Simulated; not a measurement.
# MnF2, rutile type: two electronic states of one cell

An SCF can end in more than one state. Here MnF2, rutile type, a known structure type filled with other elements, at an estimated volume, is run from each state found earlier: which lies lowest, and what else changes?

Computed, not measured: unnamed code, DFT, PBEsol, with U_eff = 4.75 eV on Mn d, plane waves, PAW.

## 1. Geometry

Symmetry: P4_2/mnm, No. 136, tetragonal system. Conventional cell: a = 4.977 Å, b = 4.977 Å, c = 3.272 Å, α = 90.00°, β = 90.00°, γ = 90.00°. Mn (site symmetry mmm) has 6 F at 2.14 Å as nearest neighbours. Around F (site symmetry m2m) lie 3 Mn at 2.14 Å.

Structure file:

```xyz
6
Lattice="4.9773 0.0000 0.0000 0.0000 4.9773 0.0000 0.0000 0.0000 3.2718" Properties=species:S:1:pos:R:3 pbc="T T T"
Mn    0.0000    0.0000    0.0000
Mn    2.4887    2.4887    1.6359
F     1.5131    1.5131    0.0000
F     3.4642    3.4642    0.0000
F     4.0018    0.9756    1.6359
F     0.9756    4.0018    1.6359
```

The states: A, Mn1 down, Mn2 up (collinear spin); B, Mn1 up, Mn2 up (collinear spin). Each run reads its own saved solution as saved_state.

## 2. State A: the run

The input, input.yaml:

```yaml
crystal:
  lattice:
    - [4.97731301, 0.0, 0.0]
    - [0.0, 4.97731301, 0.0]
    - [0.0, 0.0, 3.27184505]
  atoms:
    - { symbol: Mn, position: [0.0, 0.0, 0.0], spin: 5.0 }
    - { symbol: Mn, position: [0.5, 0.5, 0.5], spin: 5.0 }
    - { symbol: F, position: [0.304, 0.304, 0.0] }
    - { symbol: F, position: [0.696, 0.696, 0.0] }
    - { symbol: F, position: [0.804, 0.196, 0.5] }
    - { symbol: F, position: [0.196, 0.804, 0.5] }
  symmetry: { detect: false, time_reversal: true }
kpoints:
  mp_grid: { grid: [5, 5, 7], shift: [0, 0, 0] }
  band_path:
    path:
      - [0.0, 0.0, 0.0]
      - [0.0, 0.5, 0.0]
      - [0.5, 0.5, 0.0]
      - [0.0, 0.0, 0.0]
      - [0.0, 0.0, 0.5]
      - [0.0, 0.5, 0.5]
      - [0.5, 0.5, 0.5]
      - [0.0, 0.0, 0.5]
      - [0.0, 0.5, 0.0]
      - [0.0, 0.5, 0.5]
      - [0.5, 0.5, 0.0]
    npoints: 6
magnetization:
  spin_polarized: true
scf:
  occupations: { method: gaussian, width: 0.0115 }
  lower_state_search: "off"
  max_iter: 200
hamiltonian:
  pseudopotentials: { kind: paw }
  xc: pbesol
  hubbard:
    projectors: all-electron-ortho-atomic
    sites: [{ species: Mn, l: d, u_eff: 4.75 }]
basis:
  ecutwfc: 420
  fft_grid_basis: typed
output:
  forces: true
  stress: true
  eigenvalues: true
  bader: true
  populations: true
  elf: true
  write_potential: true
  volumetric_format: npy
  dos:
    e_range: [-12, 8]
    de: 0.05
    projected: { site_lists: { F: [F], Mn: [Mn] } }
checkpoint:
  read: saved_state
```

## 4. Run from state B

input.yaml: that of step 2 with these lines changed.

```diff
@@ -12,19 +12,4 @@
     - { symbol: F, position: [0.196, 0.804, 0.5] }
-  symmetry: { detect: false, time_reversal: true }
 kpoints:
   mp_grid: { grid: [5, 5, 7], shift: [0, 0, 0] }
-  band_path:
-    path:
-      - [0.0, 0.0, 0.0]
-      - [0.0, 0.5, 0.0]
-      - [0.5, 0.5, 0.0]
-      - [0.0, 0.0, 0.0]
-      - [0.0, 0.0, 0.5]
-      - [0.0, 0.5, 0.5]
-      - [0.5, 0.5, 0.5]
-      - [0.0, 0.0, 0.5]
-      - [0.0, 0.5, 0.0]
-      - [0.0, 0.5, 0.5]
-      - [0.5, 0.5, 0.0]
-    npoints: 6
 magnetization:
```

(Steps that only read results are left out.)

Before running it: what results should come out? Wanted: for each run, free energy; largest site moment; size of the net moment; gap; pressure; largest force.

As calculated:

| state | free energy (meV/atom) | largest site moment (μB) | size of the net moment (μB/cell) | gap (eV) | pressure (GPa) | largest force (eV/Å) | SCF cycles |
| --- | --- | --- | --- | --- | --- | --- | --- |
| A | 0.0 | 4.26 | 0.00 | 3.69 | -0.9 | 0.01 | 12 |
| B | 4.3 | 4.27 | 10.00 | 2.58 | -0.5 | 0.03 | 8 |

State A lies lowest, 4.3 meV per atom under state B. Gaps that take in a band path and gaps read on the mesh alone aren't sampled alike. Every run converged, so convergence alone does not show that a state is the lowest.

Run times: of two timed runs behind this (inputs of 6 atoms), the shorter took 42 s of wall time and the longer 2.1 min, on one thread (processor not recorded). The program was a development build.
